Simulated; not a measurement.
**Sr3P2: what a guessed cell relaxes into**

The task: take a trial cell of Sr3P2 to zero force and stress.

Method: DFT PBE, scalar-relativistic, plane waves, PAW.

## 1. The starting structure

It takes space group P3m1 (No. 156, trigonal). The conventional cell has a = 4.703 Å, b = 4.703 Å, c = 8.203 Å, α = 90.00°, β = 90.00°, γ = 120.00°. Around Sr (site symmetry 3m) lie 3 P at 2.81 Å and 4 Sr at 2.98 to 3.16 Å. Around Sr (site symmetry 3m) lie 3 P at 2.75 Å and 1 Sr at 3.16 Å. Sr (site symmetry 3m) is surrounded by 3 Sr at 2.98 Å and 3 P at 3.34 Å. P (site symmetry 3m) has 1 P at 2.01 Å and 3 Sr at 2.81 Å in its first shell of neighbours. P (site symmetry 3m) is surrounded by 1 P at 2.01 Å and 3 Sr at 2.75 Å.

Structure file:

```
Sr P
1.0
     4.70280    0.00000    0.00000
    -2.35140    4.07274    0.00000
     0.00000    0.00000    8.20318
Sr P
3 2
Direct
  0.33333 0.66667 0.46515
  0.33333 0.66667 0.08052
  0.00000 0.00000 0.61570
  0.66667 0.33333 0.37874
  0.66667 0.33333 0.13311
```

The cell is invented: random cell by space group and Wyckoff sites (P3m1, No. 156). The dimensions are guesses.

## 2. Probe: one point on a coarse mesh

input.yaml reads:

```yaml
crystal:
  lattice:
    - [4.70279707, 0.0, 0.0]
    - [-2.35139853, 4.07274173, 0.0]
    - [0.0, 0.0, 8.20318023]
  atoms:
    - { symbol: Sr, position: [0.33333333, 0.66666667, 0.46515082] }
    - { symbol: Sr, position: [0.33333333, 0.66666667, 0.08052323] }
    - { symbol: Sr, position: [0.0, 0.0, 0.61570304] }
    - { symbol: P, position: [0.66666667, 0.33333333, 0.37873824] }
    - { symbol: P, position: [0.66666667, 0.33333333, 0.13310663] }
basis:
  ecutwfc: 420
kpoints:
  mp_grid: { grid: [6, 6, 2] }
hamiltonian:
  xc: pbe
scf:
  occupations: { method: gaussian, width: 0.1 }
  lower_state_search: "off"
output:
  forces: true
  stress: true
  eigenvalues: true
```

Run with:

```console
dft run input.yaml --threads 1 --pin off --max-ram 2560MiB --backend cpu --events-out ev --progress --plain --runs-dir out
```

Log (excerpt; [...] marks lines left out):

```text
Warning: RAYON_NUM_THREADS=1 ignored (pool sized by the plan → 1); use --threads N
[...]
Pseudopotentials: kind: paw
Pseudopotential: Sr, paw, valence charge 10, recommended cutoff 420 eV (normal), Sr.paw
Pseudopotential: P, paw, valence charge 5, recommended cutoff 420 eV (normal), P.paw
Functional definition: PBE
[...]
Crystal: 5 atoms, lattice volume = 157.118 Å³
Basis set: ecut = 420 eV, 3069 PW (Γ), exchange–correlation on 64×64×120 points (8 copies of the dense FFT grid, shifted against one another)
Bands: 25, of which v1, the nominal top of the filled ones, is band 20 counted from 1 (19 counted from 0)
Symmetry: 6 space group operations
Space group: P3m1 (ITA 156), of the structure as read, at distance tolerance 5.4e-5 Å
[...]
SCF converged after 8 iterations
Free energy (F): -12143.141090 eV
[...]
E sigma→0 (E₀):  -12143.138077 eV
Entropy (-TS):   -0.006026 eV (-1.205 meV/atom)
Fermi energy:    7.401795 eV
[...]
--- Forces (eV/Å), atoms counted from 1 ---
  atom   1  Sr     0.00000000     0.00000000    -0.21909419
  atom   2  Sr    -0.00000000     0.00000000    -2.10981445
  atom   3  Sr     0.00000000    -0.00000000     1.73293740
  atom   4  P      0.00000000    -0.00000000     4.11217580
  atom   5  P     -0.00000000    -0.00000000    -3.51623362
[...]
--- Stress (GPa, compression-positive) ---
        9.823675       0.000000       0.000000
        0.000000       9.823675      -0.000000
        0.000000      -0.000000      13.557038
  P = ⅓ Tr σ = 11.0681 GPa (110.681 kbar)
--- Band table (eV; the first three rows and the last of 14) ---
[... band rows left out ...]
[...]
```

Wall time 4.1 s (1 thread of AMD EPYC 7B13 (Zen 3), shared host); peak memory 0.4 GiB.

The probe gives pressure 11.1 GPa, largest force 4.11 eV/Å, gap on this mesh none (metal). A guess like this is first relaxed loosely on the coarse mesh.

[end of part 1 of 3]
